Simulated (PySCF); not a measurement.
# C7H7NO2: NMR shifts and electronic excitations in gas and solvents, part 2 of 2

PySCF 2.14.0. Atoms count from 0.

### 8 Excited states and response: CAM-B3LYP/def2-SVPD

Job settings and geometry (Å):

```
{"job": {"kind": "uv", "xc": "CAM-B3LYP", "basis": "def2-SVPD", "dynamic": true, "nstates": 6, "ntriplets": 0}, "charge": 0, "multiplicity": 1}
C      3.130714     0.230039    -0.347284
C      1.760692     0.024753     0.221800
O      1.506020    -0.265034     1.355011
O      0.825210     0.194436    -0.748625
C     -0.521124     0.066989    -0.510853
C     -1.095751    -0.837577     0.379362
C     -2.486342    -0.866571     0.450714
C     -3.229699    -0.008447    -0.357041
N     -2.673471     0.849622    -1.209253
C     -1.350680     0.886365    -1.281195
H      3.851883     0.337271     0.470465
H      3.400266    -0.648253    -0.954276
H      3.152167     1.106432    -1.008382
H     -0.479863    -1.484528     1.001157
H     -2.988320    -1.555277     1.133745
H     -4.324460    -0.015835    -0.312950
H     -0.890330     1.590225    -1.984114
```

Level: TDDFT CAM-B3LYP/def2-SVPD, vertical, gas phase, core orbitals frozen in the response.

Log:

```text
coarse grid: 15176 points
cycle   1  E = -475.3393634737  dE =  2.093e+00  |g| = 9.290e-01  |ddm| = 9.958e+00
cycle   2  E = -475.1503849203  dE =  1.890e-01  |g| = 1.418e+00  |ddm| = 5.203e+00
cycle   3  E = -475.5123138928  dE = -3.619e-01  |g| = 1.781e-01  |ddm| = 2.871e+00
cycle   4  E = -475.5171628786  dE = -4.849e-03  |g| = 8.220e-02  |ddm| = 3.724e-01
cycle   5  E = -475.5183475289  dE = -1.185e-03  |g| = 1.509e-02  |ddm| = 1.267e-01
cycle   6  E = -475.5183954935  dE = -4.796e-05  |g| = 5.197e-03  |ddm| = 5.731e-02
cycle   7  E = -475.5184023963  dE = -6.903e-06  |g| = 1.591e-03  |ddm| = 1.964e-02
final grid: 149472 points
cycle   8  E = -475.6164957658  dE = -4.008e-05  |g| = 3.643e-03  |ddm| = 1.267e-01
cycle   9  E = -475.6164952018  dE =  5.639e-07  |g| = 4.135e-03  |ddm| = 1.790e-02
cycle  10  E = -475.6164990331  dE = -3.831e-06  |g| = 5.069e-04  |ddm| = 9.784e-03
cycle  11  E = -475.6164990852  dE = -5.212e-08  |g| = 1.709e-04  |ddm| = 1.686e-03
cycle  12  E = -475.6164990925  dE = -7.354e-09  |g| = 4.927e-05  |ddm| = 9.542e-04
cycle  13  E = -475.6164990931  dE = -5.380e-10  |g| = 1.247e-05  |ddm| = 2.235e-04
converged SCF energy = -475.6164990931

Static polarisability (au): isotropic 93.654, principal 59.921 95.497 125.544

Singlet excitations
state   eV       nm        f      main configurations
  1   5.0752    244.3   0.00434   H-1->L 0.77, H-1->L+1 0.13
  2   5.3968    229.7   0.05161   H->L 0.59, H->L+1 0.11, H-2->L+1 0.11
  3   5.4620    227.0   0.01118   H-1->L+1 0.70, H->L 0.09
  4   5.7949    214.0   0.00657   H-3->L+1 0.26, H-3->L+3 0.25, H-3->L 0.21
  5   6.0337    205.5   0.16525   H->L+1 0.62, H-2->L 0.19, H->L 0.13
  6   6.9367    178.7   0.21016   H-2->L+1 0.38, H->L+3 0.30, H->L+2 0.12
```

Wall time 95 s (1 thread, shared host).

Frontier orbitals and where they lie:

| orbital | eV | atoms |
| --- | --- | --- |
| HOMO−3 | -10.12 | O2 58 %, O3 8 %, C0 8 % |
| HOMO−2 | -9.65 | C5 26 %, N8 21 %, C6 18 % |
| HOMO−1 | -9.00 | N8 54 %, C9 11 %, C7 10 % |
| HOMO | -8.65 | C7 19 %, C4 18 %, C9 16 % |
| LUMO | 0.07 | C5 22 %, N8 19 %, C7 12 % |
| LUMO+1 | 0.29 | C9 18 %, C6 16 %, C4 11 % |
| LUMO+2 | 1.12 | C0 21 %, C1 19 %, H11 10 % |

With each of the 6 states as a Gaussian band of 0.4 eV half-width at 1/e, the curve within the window shown has maxima at 206 nm (ε 7,200), 179 nm (ε 8,500) L/(mol cm). Beyond the last state computed it falls off for lack of states. The curve at chosen wavelengths:

nm, ε (L/mol/cm) and a bar:
```
      171       4849 #################
      175       7603 ###########################
      179       8535 ##############################
      184       6788 ########################
      188       4919 #################
      192       4224 ###############
      196       4903 #################
      200       6171 ######################
      205       7145 #########################
      209       6944 ########################
      213       6117 #####################
      217       5141 ##################
      221       4335 ###############
      226       3635 #############
      230       3186 ###########
      234       2725 #########
      238       2224 ########
      242       1717 ######
      247       1148 ####
      251        785 ###
      255        514 ##
      259        323 #
      263        197 #
      268        102 
      272         59 
      276         33
```

Further results of this job:

| property | computed |
| --- | --- |
| dipole moment (D) | 2.10 |
| polarisability (Å³) | 13.88 |
| HOMO–LUMO gap (eV) | 8.72 |
| −ε(HOMO) (eV) | 8.65 |
| C6 with itself (au) | 3531 |

### 9 Excited states and response: CAM-B3LYP/def2-SVPD in chloroform

The job, as its differences from that of step 8:

```diff
@@ -1,2 +1,2 @@
-{"job": {"kind": "uv", "xc": "CAM-B3LYP", "basis": "def2-SVPD", "dynamic": true, "nstates": 6, "ntriplets": 0}, "charge": 0, "multiplicity": 1}
+{"job": {"kind": "uv", "xc": "CAM-B3LYP", "basis": "def2-SVPD", "solvent": "chloroform", "nstates": 6, "ntriplets": 0}, "charge": 0, "multiplicity": 1}
 C      3.130714     0.230039    -0.347284
```

With the program's defaults for keys left out, this is: TDDFT CAM-B3LYP/def2-SVPD, vertical, IEF-PCM chloroform (non-equilibrium linear response), core orbitals frozen in the response.

Log:

```text
coarse grid: 15176 points
cycle   1  E = -475.3568699104  dE =  2.076e+00  |g| = 9.114e-01  |ddm| = 9.998e+00
cycle   2  E = -475.2120529400  dE =  1.448e-01  |g| = 1.319e+00  |ddm| = 5.128e+00
cycle   3  E = -475.5228161103  dE = -3.108e-01  |g| = 1.454e-01  |ddm| = 2.641e+00
cycle   4  E = -475.5258916822  dE = -3.076e-03  |g| = 7.477e-02  |ddm| = 2.845e-01
cycle   5  E = -475.5268718461  dE = -9.802e-04  |g| = 1.309e-02  |ddm| = 1.301e-01
cycle   6  E = -475.5269076893  dE = -3.584e-05  |g| = 4.462e-03  |ddm| = 4.061e-02
cycle   7  E = -475.5269128165  dE = -5.127e-06  |g| = 1.055e-03  |ddm| = 1.907e-02
final grid: 149472 points
cycle   8  E = -475.6249628336  dE = -4.063e-05  |g| = 3.566e-03  |ddm| = 1.275e-01
cycle   9  E = -475.6249627795  dE =  5.413e-08  |g| = 3.870e-03  |ddm| = 2.099e-02
cycle  10  E = -475.6249658799  dE = -3.100e-06  |g| = 4.772e-04  |ddm| = 8.605e-03
cycle  11  E = -475.6249659230  dE = -4.310e-08  |g| = 1.672e-04  |ddm| = 1.461e-03
cycle  12  E = -475.6249659296  dE = -6.577e-09  |g| = 3.774e-05  |ddm| = 5.529e-04
cycle  13  E = -475.6249659300  dE = -3.849e-10  |g| = 1.385e-05  |ddm| = 2.136e-04
converged SCF energy = -475.6249659300

Static polarisability (au): isotropic 116.028, principal 73.604 123.177 151.304

Singlet excitations
state   eV       nm        f      main configurations
  1   5.1877    239.0   0.00832   H-1->L 0.78, H-1->L+1 0.08
  2   5.3609    231.3   0.09180   H->L 0.70, H-2->L+1 0.10, H-1->L 0.09
  3   5.6062    221.2   0.00852   H-1->L+1 0.77
  4   5.8881    210.6   0.03046   H-3->L+1 0.25, H-3->L+3 0.19, H-3->L 0.17
  5   5.9979    206.7   0.19661   H->L+1 0.61, H-2->L 0.18, H->L 0.08
  6   6.8958    179.8   0.37132   H-2->L+1 0.48, H->L+3 0.15, H->L+2 0.13
```

It took 81 s on 1 thread, shared host.

This run: HOMO -8.65 eV, LUMO 0.06 eV; lowest singlet 5.19 eV.

### 10 Ultraviolet spectrum: CAM-B3LYP/def2-SVPD in cyclohexane

The job, as its differences from that of step 9:

```diff
@@ -1,2 +1,2 @@
-{"job": {"kind": "uv", "xc": "CAM-B3LYP", "basis": "def2-SVPD", "solvent": "chloroform", "nstates": 6, "ntriplets": 0}, "charge": 0, "multiplicity": 1}
+{"job": {"kind": "uv", "xc": "CAM-B3LYP", "basis": "def2-SVPD", "solvent": "cyclohexane", "nstates": 6, "ntriplets": 0}, "charge": 0, "multiplicity": 1}
 C      3.130714     0.230039    -0.347284
```

Method: TDDFT CAM-B3LYP/def2-SVPD, vertical, IEF-PCM cyclohexane (non-equilibrium linear response), core orbitals frozen in the response.

Log:

```text
coarse grid: 15176 points
cycle   1  E = -475.3493587597  dE =  2.083e+00  |g| = 9.187e-01  |ddm| = 9.982e+00
cycle   2  E = -475.1871341418  dE =  1.622e-01  |g| = 1.359e+00  |ddm| = 5.144e+00
cycle   3  E = -475.5182317349  dE = -3.311e-01  |g| = 1.586e-01  |ddm| = 2.733e+00
cycle   4  E = -475.5219692992  dE = -3.738e-03  |g| = 7.781e-02  |ddm| = 3.186e-01
cycle   5  E = -475.5230296385  dE = -1.060e-03  |g| = 1.377e-02  |ddm| = 1.237e-01
cycle   6  E = -475.5230694834  dE = -3.984e-05  |g| = 4.689e-03  |ddm| = 4.588e-02
cycle   7  E = -475.5230751369  dE = -5.653e-06  |g| = 1.222e-03  |ddm| = 1.767e-02
final grid: 149472 points
cycle   8  E = -475.6211448929  dE = -4.044e-05  |g| = 3.582e-03  |ddm| = 1.267e-01
cycle   9  E = -475.6211447236  dE =  1.693e-07  |g| = 3.928e-03  |ddm| = 1.928e-02
cycle  10  E = -475.6211479893  dE = -3.266e-06  |g| = 4.823e-04  |ddm| = 7.929e-03
cycle  11  E = -475.6211480338  dE = -4.445e-08  |g| = 1.675e-04  |ddm| = 1.285e-03
cycle  12  E = -475.6211480405  dE = -6.704e-09  |g| = 3.738e-05  |ddm| = 5.885e-04
cycle  13  E = -475.6211480408  dE = -3.666e-10  |g| = 1.312e-05  |ddm| = 1.482e-04
converged SCF energy = -475.6211480408

Static polarisability (au): isotropic 105.205, principal 66.384 109.512 139.718

Singlet excitations
state   eV       nm        f      main configurations
  1   5.1311    241.6   0.00646   H-1->L 0.78, H-1->L+1 0.10
  2   5.3632    231.2   0.08924   H->L 0.70, H-2->L+1 0.10
  3   5.5378    223.9   0.00790   H-1->L+1 0.75
  4   5.8439    212.2   0.01816   H-3->L+1 0.26, H-3->L+3 0.22, H-3->L 0.19
  5   5.9897    207.0   0.21025   H->L+1 0.64, H-2->L 0.17, H->L 0.10
  6   6.8837    180.1   0.34541   H-2->L+1 0.49, H->L+3 0.18, H->L+2 0.11
```

Run time: 79 s. Hardware: 1 thread, shared host.

Key values: HOMO -8.64 eV, LUMO 0.07 eV; lowest singlet 5.13 eV.

### 11 Comparing the runs: NMR shifts

Shifts (ppm) of some atoms, chosen among heavy atoms and hydrogens apart, with basis size and wall time:

| run | C1 | C5 | H13 | H14 | O2 | O3 | N8 | functions | time |
| --- | --- | --- | --- | --- | --- | --- | --- | --- | --- |
| PBE0/pcSseg-1 in chloroform | 175.1 | 135.0 | 8.43 | 7.52 | 438.6 | 246.3 | 356.0 | 205 | 37 s |
| PBE0/pcSseg-1 in cyclohexane | 173.5 | 134.1 | 8.37 | 7.39 | 444.3 | 243.5 | 360.5 | 205 | 34 s |
| PBE0/pcSseg-1 in tetrahydrofuran | 175.6 | 135.3 | 8.45 | 7.56 | 436.7 | 247.2 | 354.5 | 205 | 33 s |
| WP04/pcSseg-1 in chloroform | 177.0 | 135.4 | 8.14 | 7.24 | 423.1 | 243.6 | 346.2 | 205 | 37 s |
| wB97X-D/pcSseg-1 in chloroform | 176.4 | 136.7 | 8.47 | 7.53 | 435.1 | 236.9 | 355.1 | 205 | 46 s |

### 12 Comparing the runs: electronic excitations

Excitations and ground-state properties, with basis size and wall time:

| run | lowest singlet (eV) | brightest (eV) | f | gap (eV) | α (Å³) | μ (D) | functions | time |
| --- | --- | --- | --- | --- | --- | --- | --- | --- |
| CAM-B3LYP/def2-SVPD | 5.08 | 6.94 | 0.210 | 8.72 | 13.88 | 2.10 | 262 | 95 s |
| CAM-B3LYP/def2-SVPD in chloroform | 5.19 | 6.90 | 0.371 | 8.71 | 17.19 | 2.56 | 262 | 81 s |
| CAM-B3LYP/def2-SVPD in cyclohexane | 5.13 | 6.88 | 0.345 | 8.71 | 15.59 | 2.35 | 262 | 79 s |

The continuum's effect on the ground state:

| solvent | ε | polarisation energy (Eh) | μ (D) |
| --- | --- | --- | --- |
| cyclohexane | 2.02 | -0.0049 | 2.35 |
| chloroform | 4.71 | -0.0095 | 2.56 |

### 13 What came out

This closing draws on all 2 parts.

```
                                                                          quantity                                               value
                                                                       point group                                                  C1
                                              rotational constants (main isotopes)                                3.81, 0.83, 0.70 GHz
                                13C shifts against TMS (PBE0/pcSseg-1, chloroform)  175.1, 153.4, 152.7, 147.9, 135.0, 130.1, 23.9 ppm
1H shifts against TMS (PBE0/pcSseg-1, chloroform, means over atoms taken as alike)                    8.63, 8.60, 8.43, 7.52, 2.39 ppm
                                17O shifts against H2O (PBE0/pcSseg-1, chloroform)                                    438.6, 246.3 ppm
                                15N shifts against NH3 (PBE0/pcSseg-1, chloroform)                                           356.0 ppm
                                              lowest singlet (CAM-B3LYP/def2-SVPD)                         5.08 eV (244 nm), f = 0.004
                                          brightest single state of those computed                         state 6, 6.94 eV, f = 0.210
                                     range of the shift of O2 (PBE0/pcSseg-1 runs)                                  436.7 to 444.3 ppm
                                                       range of the lowest singlet                                     5.08 to 5.19 eV
```

In words: The optimisation took 6 steps and gained 0.041 eV; among the close pairs (by a distance rule), C9–H16 changed most, from 1.081 to 1.096 Å. C1 (ester carbonyl carbon) lies farthest downfield among carbon, at 175.1 ppm; it is a carbonyl in resonance with an O or N lone pair, the region of acids, esters and amides. NICS(1)zz of -28 ppm above the planar ring from C4 marks a diatropic (aromatic) ring current. The lowest singlet, at 5.08 eV, is HOMO−1→LUMO 0.77, HOMO−1→LUMO+1 0.13 and is weak; of the 6 states computed, the strongest absorption comes from state 6 at 6.94 eV (the last computed, so partners may be missing). At one level, PBE0/pcSseg-1: In ppm, O2 moves most: its shift spreads over 7.6 ppm, from 436.7 (PBE0/pcSseg-1 in tetrahydrofuran) to 444.3 (PBE0/pcSseg-1 in cyclohexane). The lowest singlet runs from 5.08 eV (CAM-B3LYP/def2-SVPD) to 5.19 eV (CAM-B3LYP/def2-SVPD in chloroform), while the orbital gap spans 8.71 to 8.72 eV. The lowest state need not be the same one in every run. The continuum holds electrostatics alone: no hydrogen bonds to the solvent, and the gas-phase geometry is kept.
